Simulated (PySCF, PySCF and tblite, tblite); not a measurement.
# C5H10BClO: a path driven as rotation about a bond, and NMR exchange, part 2 of 2

PySCF and tblite. Atoms count from 0. Earlier steps stand in the parts before.

### 7 Shieldings, saddle of leg 1: PBE0/pcSseg-1

What the job is given:

```
{"job": {"kind": "nmr", "xc": "PBE0", "basis": "pcSseg-1", "pop": false}, "charge": 0, "multiplicity": 1}
B     -0.473811     2.850200     0.695880
O     -0.183509     1.665731     0.256508
C     -0.034138     0.395013    -0.251133
C      1.372362    -0.078684     0.017486
C      2.194599    -0.521595    -0.913572
C     -1.044853    -0.566490     0.416027
C     -0.916056    -1.994862    -0.077234
Cl    -2.695572     0.034562     0.060138
H     -0.424719     3.786375    -0.035637
H     -0.756656     3.008699     1.840651
H     -0.224148     0.399745    -1.340041
H      1.678443     0.000114     1.051371
H      1.899517    -0.587799    -1.947731
H      3.195230    -0.842436    -0.679947
H     -0.934232    -0.507021     1.501840
H     -1.030604    -2.034477    -1.157806
H     -1.683876    -2.616575     0.375582
H      0.062024    -2.390500     0.187618
```

What it wrote:

```text
coarse grid: 15432 points
cycle   1  E = -756.0954375101  dE =  9.431e-01  |g| = 6.475e-01  |ddm| = 3.653e+00
cycle   2  E = -756.0245384120  dE =  7.090e-02  |g| = 9.133e-01  |ddm| = 1.303e+00
cycle   3  E = -756.1767107943  dE = -1.522e-01  |g| = 1.170e-01  |ddm| = 8.542e-01
cycle   4  E = -756.1792394392  dE = -2.529e-03  |g| = 3.578e-02  |ddm| = 1.119e-01
cycle   5  E = -756.1794938344  dE = -2.544e-04  |g| = 1.138e-02  |ddm| = 3.800e-02
cycle   6  E = -756.1795226863  dE = -2.885e-05  |g| = 4.221e-03  |ddm| = 1.422e-02
cycle   7  E = -756.1795269350  dE = -4.249e-06  |g| = 1.151e-03  |ddm| = 4.485e-03
final grid: 143928 points
cycle   8  E = -756.2384881426  dE = -5.813e-05  |g| = 1.080e-02  |ddm| = 3.334e-02
cycle   9  E = -756.2384699160  dE =  1.823e-05  |g| = 1.465e-02  |ddm| = 1.845e-02
cycle  10  E = -756.2385119328  dE = -4.202e-05  |g| = 1.779e-03  |ddm| = 1.175e-02
cycle  11  E = -756.2385125724  dE = -6.396e-07  |g| = 3.097e-04  |ddm| = 1.873e-03
cycle  12  E = -756.2385125919  dE = -1.951e-08  |g| = 7.904e-05  |ddm| = 3.194e-04
cycle  13  E = -756.2385125934  dE = -1.480e-09  |g| = 2.925e-05  |ddm| = 1.125e-04
cycle  14  E = -756.2385125936  dE = -1.812e-10  |g| = 7.563e-06  |ddm| = 2.888e-05
converged SCF energy = -756.2385125936

GIAO shielding tensors (ppm)
atom      isotropic    diamagn.    paramagn.     s11        s22        s33       span
  0 B       61.780     194.359    -132.579     15.123     63.310    106.906     91.784
  1 O      113.951     400.476    -286.526   -107.215     48.660    400.406    507.621
  2 C       95.698     243.361    -147.663     82.113     98.778    106.202     24.089
  3 C       39.957     255.957    -216.000    -77.783     51.950    145.704    223.487
  4 C       59.520     253.881    -194.361    -54.876     69.701    163.736    218.612
  5 C      120.284     247.534    -127.250     93.319    121.725    145.807     52.488
  6 C      163.048     247.396     -84.347    144.819    162.103    182.223     37.404
  7 Cl     789.732    1147.288    -357.556    646.008    655.295   1067.892    421.883
  8 H       26.249      30.068      -3.819     24.983     25.681     28.083      3.100
  9 H       26.275      30.873      -4.598     24.817     25.977     28.030      3.213
 10 H       26.758      31.186      -4.428     24.625     26.659     28.989      4.364
 11 H       25.649      31.858      -6.209     23.127     25.201     28.619      5.492
 12 H       25.961      31.182      -5.221     21.924     25.327     30.631      8.707
 13 H       26.046      28.594      -2.547     23.147     25.250     29.742      6.595
 14 H       27.668      31.334      -3.666     24.006     26.596     32.402      8.396
 15 H       30.497      29.871       0.626     27.627     28.311     35.553      7.927
 16 H       30.061      28.462       1.599     25.406     28.227     36.551     11.145
 17 H       30.235      29.879       0.357     24.604     29.577     36.525     11.921
```

Wall time 22 s (1 thread of Arm Neoverse V2, shared host); peak memory 0.89 GiB.

In short: HOMO -7.30 eV, LUMO -0.56 eV; dipole 3.72 D.

### 8 Shieldings, end: PBE0/pcSseg-1

What the job is given:

```
{"job": {"kind": "nmr", "xc": "PBE0", "basis": "pcSseg-1", "pop": false}, "charge": 0, "multiplicity": 1}
B     -0.327109     2.512715     0.879150
O     -0.267560     1.837424    -0.257345
C     -0.067571     0.444246    -0.409685
C      1.316088     0.061673     0.039075
C      2.200800    -0.547678    -0.726456
C     -1.115486    -0.376677     0.359679
C     -0.986851    -1.867280     0.107767
Cl    -2.745440     0.167523    -0.151272
H     -0.499008     3.664461     0.750122
H     -0.215398     2.028457     1.951931
H     -0.181584     0.241840    -1.483538
H      1.554947     0.355054     1.051849
H      1.973733    -0.831406    -1.740849
H      3.186641    -0.792678    -0.370278
H     -1.049226    -0.151214     1.426303
H     -1.082981    -2.082321    -0.953752
H     -1.765850    -2.404620     0.642184
H     -0.015468    -2.216706     0.450936
```

What it wrote:

```text
coarse grid: 15432 points
cycle   1  E = -756.1184057843  dE =  8.911e-01  |g| = 6.304e-01  |ddm| = 3.664e+00
cycle   2  E = -756.0351802035  dE =  8.323e-02  |g| = 9.345e-01  |ddm| = 1.308e+00
cycle   3  E = -756.1975192740  dE = -1.623e-01  |g| = 1.249e-01  |ddm| = 8.592e-01
cycle   4  E = -756.2005211346  dE = -3.002e-03  |g| = 3.462e-02  |ddm| = 1.120e-01
cycle   5  E = -756.2007660240  dE = -2.449e-04  |g| = 9.871e-03  |ddm| = 3.633e-02
cycle   6  E = -756.2007877743  dE = -2.175e-05  |g| = 3.617e-03  |ddm| = 1.305e-02
cycle   7  E = -756.2007906681  dE = -2.894e-06  |g| = 1.290e-03  |ddm| = 4.266e-03
final grid: 143928 points
cycle   8  E = -756.2598970885  dE = -6.477e-05  |g| = 1.159e-02  |ddm| = 4.122e-02
cycle   9  E = -756.2598683010  dE =  2.879e-05  |g| = 1.693e-02  |ddm| = 2.068e-02
cycle  10  E = -756.2599248426  dE = -5.654e-05  |g| = 1.987e-03  |ddm| = 1.348e-02
cycle  11  E = -756.2599256517  dE = -8.091e-07  |g| = 3.434e-04  |ddm| = 1.929e-03
cycle  12  E = -756.2599256766  dE = -2.493e-08  |g| = 9.989e-05  |ddm| = 3.784e-04
cycle  13  E = -756.2599256788  dE = -2.239e-09  |g| = 3.990e-05  |ddm| = 1.389e-04
cycle  14  E = -756.2599256792  dE = -3.595e-10  |g| = 1.218e-05  |ddm| = 3.656e-05
converged SCF energy = -756.2599256792

GIAO shielding tensors (ppm)
atom      isotropic    diamagn.    paramagn.     s11        s22        s33       span
  0 B       56.207     195.954    -139.746     16.369     40.191    112.063     95.694
  1 O       91.846     393.814    -301.968   -104.446     43.035    336.949    441.395
  2 C       96.445     244.779    -148.335     82.856     96.068    110.410     27.554
  3 C       39.450     258.490    -219.040    -77.807     50.076    146.082    223.889
  4 C       59.033     253.836    -194.803    -55.313     69.962    162.448    217.761
  5 C      122.725     249.379    -126.653     92.844    122.959    152.373     59.529
  6 C      162.063     247.207     -85.144    144.472    159.295    182.422     37.950
  7 Cl     796.739    1147.241    -350.501    659.661    666.792   1063.765    404.105
  8 H       26.502      29.773      -3.270     25.674     25.730     28.102      2.428
  9 H       26.240      31.949      -5.708     23.244     26.186     29.291      6.047
 10 H       27.321      32.077      -4.756     25.152     27.421     29.390      4.238
 11 H       25.681      33.096      -7.415     22.943     25.054     29.046      6.102
 12 H       26.018      31.355      -5.337     21.950     25.423     30.681      8.731
 13 H       26.074      28.957      -2.883     23.140     25.204     29.878      6.738
 14 H       27.605      32.432      -4.827     24.461     26.044     32.310      7.849
 15 H       30.485      30.108       0.377     27.625     28.237     35.593      7.967
 16 H       30.050      28.783       1.267     25.544     27.995     36.611     11.067
 17 H       30.216      30.397      -0.181     24.600     29.596     36.451     11.851
```

It took 23 s on 1 thread of Arm Neoverse V2, shared host; peak memory 0.89 GiB.

This run: HOMO -7.95 eV, LUMO -0.54 eV; dipole 3.47 D.

### 9 The path in numbers

What the job is given:

```
{"job": {"smiles": "BO[C@@H](C=C)[C@H](C)Cl", "charge": 0, "mult": 1, "motion": "rotation", "what": "boronate", "atoms": [0, 1], "drives": [{"terms": [["t", [8, 0, 1, 2], 0.5], ["t", [9, 0, 1, 2], 0.5]], "by": 180, "n": 12}], "study": "path", "level": {"kind": "nmr", "xc": "PBE0", "basis": "pcSseg-1"}, "fields": [250, 300, 900], "first": 0, "seed": 2, "kind": "path"}, "charge": 0, "multiplicity": 1}
B     -0.478145     2.736374     0.566161
O     -0.038149     1.554710     0.966370
C      0.041501     0.411938     0.140698
C      1.410179    -0.191445     0.296324
C      2.217673    -0.461156    -0.711051
C     -1.037610    -0.588266     0.590780
C     -0.990752    -1.895172    -0.177560
Cl    -2.640239     0.178425     0.354107
H     -0.795028     2.950357    -0.551115
H     -0.515225     3.560408     1.397300
H     -0.138980     0.683031    -0.909643
H      1.707516    -0.365089     1.320866
H      1.931694    -0.276683    -1.733502
H      3.195693    -0.883487    -0.556894
H     -0.943876    -0.755310     1.666933
H     -1.089033    -1.711531    -1.244707
H     -1.802758    -2.544158     0.139624
H     -0.043220    -2.396627     0.006992
```

What it wrote:

```text
stationary points (kcal/mol above the start)
  n  kind          group   xTB      DFT    lowest mode
  0  minimum      C1       0.00     0.00      47.3
  1  saddle       C1      14.38    16.65    -367.0
  2  minimum      C1       1.01     2.81      39.4

GFN2-xTB energies: T/K, barrier G, reaction G (kcal/mol), k forward, k back (1/s)
 150.00    12.69     1.06      1e-06   3.54e-05
 200.00    12.62     1.06     0.0669      0.957
 250.00    12.56     1.05       54.1        446
 298.15    12.52     1.04   4.14e+03   2.38e+04
 350.00    12.48     1.02   1.17e+05   5.07e+05
 400.00    12.46     1.00    1.3e+06   4.56e+06
 500.00    12.46     0.96   3.74e+07    9.8e+07

PBE0/pcSseg-1 + D3(BJ) energies: T/K, barrier G, reaction G (kcal/mol), k forward, k back (1/s)
 150.00    14.96     2.87      5e-10   7.51e-06
 200.00    14.89     2.86   0.000223      0.299
 250.00    14.83     2.85      0.564        176
 298.15    14.79     2.84       90.3   1.09e+04
 350.00    14.75     2.82    4.5e+03   2.61e+05
 400.00    14.73     2.81   7.48e+04   2.55e+06
 500.00    14.72     2.76   3.82e+06   6.16e+07
```

Barriers by level (kcal/mol; entropies in cal/(mol K)). Zero-point and thermal terms come from xTB in every row. ΔG‡ leaves symmetry out; the rate counts one path; effective ΔG‡, where given, is the barrier that would give that rate by Eyring's equation alone:

```csv
level,ΔE‡,with zero-point,ΔH‡,ΔS‡,ΔG‡ (298 K),ΔE of reaction,k at 298 K (1/s),effective ΔG‡
GFN2-xTB,14.38,12.87,12.99,1.6,12.52,1.01,4.1e+03,12.52
PBE0/pcSseg-1 + D3(BJ),16.65,15.14,15.26,1.6,14.79,2.81,90,14.79
```

Sites that the driver pairs across this motion, and where their lines would merge (no couplings; faster rotations or exchange between molecules can average them sooner):

```
nucleus        sites: shielding (ppm)  proton frequency (MHz)  spread (Hz)  coalescence (K)  lines at 298 K
    ¹³C      C2: 88.4; C2 (end): 96.4                     900         1830        not given               –
     ¹H    H9: 26.78; H9 (end): 26.24                     900          486        not given               –
    ¹³C    C5: 121.0; C5 (end): 122.7                     900          401        not given               –
     ¹H  H10: 27.68; H10 (end): 27.32                     900          327        not given               –
    ¹⁷O      O1: 89.9; O1 (end): 91.8                     900          234        not given               –
    ¹³C      C4: 60.1; C4 (end): 59.0                     900          233        not given               –
     ¹H  H11: 25.43; H11 (end): 25.68                     900          224        not given               –
     ¹H  H14: 27.82; H14 (end): 27.61                     900          198        not given               –
```

A dash: the driver gave no coalescence for this row (it judged the minor form too scarce).

Rows that set an atom against itself at the end compare its shielding in the two forms.

Lines of quadrupolar nuclei are broad, so their coalescence could hardly be seen.

### 10 Outcome

The summary covers parts 1 to 2.

| quantity | value |
| --- | --- |
| barrier (PBE0/pcSseg-1 + D3(BJ)) | ΔE‡ 16.6, ΔG‡(298 K) 14.8 kcal/mol |
| barrier (GFN2-xTB) | ΔE‡ 14.4 kcal/mol |
| rate at 298 K | 90 s⁻¹ |
| end of the path | 2.8 kcal/mol from the start |
| stages that failed or stayed incomplete | 1 |

In words: The saddle has a nearly straight angle, B0–O1–C2 (173°), which it lacks at the start: the motion passes through an in-plane inversion or a T-shaped form rather than a plain rotation or pyramidal inversion. DFT puts the top 16.6 kcal/mol above the start (xTB: 14.4); the rate from the DFT barrier is 90 s⁻¹ at 298 K. An error of 1.4 kcal/mol changes that rate tenfold.
